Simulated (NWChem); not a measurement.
# C2H2ClF; SMILES C=C(F)Cl

Results from NWChem. Geometry: optimised at PBE0/def2-SVP. Total energies compare along this basis series because the functional is fixed.

```json
[
 {"level": "TPSS/pcseg-1", "basis functions": "70", "energy (Ha)": "-637.4119", "highest occupied level (eV)": "-6.51", "orbital gap (eV)": "5.57", "dipole (D)": "1.25"},
 {"level": "TPSS/aug-pcseg-1", "basis functions": "114", "energy (Ha)": "-637.4228", "highest occupied level (eV)": "-6.51", "orbital gap (eV)": "5.40", "dipole (D)": "1.23"},
 {"level": "TPSS/pcseg-2", "basis functions": "152", "energy (Ha)": "-637.5606", "highest occupied level (eV)": "-6.49", "orbital gap (eV)": "5.46", "dipole (D)": "1.19"},
 {"level": "TPSS/STO-3G", "basis functions": "26", "energy (Ha)": "-630.0725", "highest occupied level (eV)": "-4.06", "orbital gap (eV)": "6.12", "dipole (D)": "1.35"},
 {"level": "TPSS/def2-SVP", "basis functions": "70", "energy (Ha)": "-637.1871", "highest occupied level (eV)": "-6.29", "orbital gap (eV)": "5.61", "dipole (D)": "1.05"}
]
```
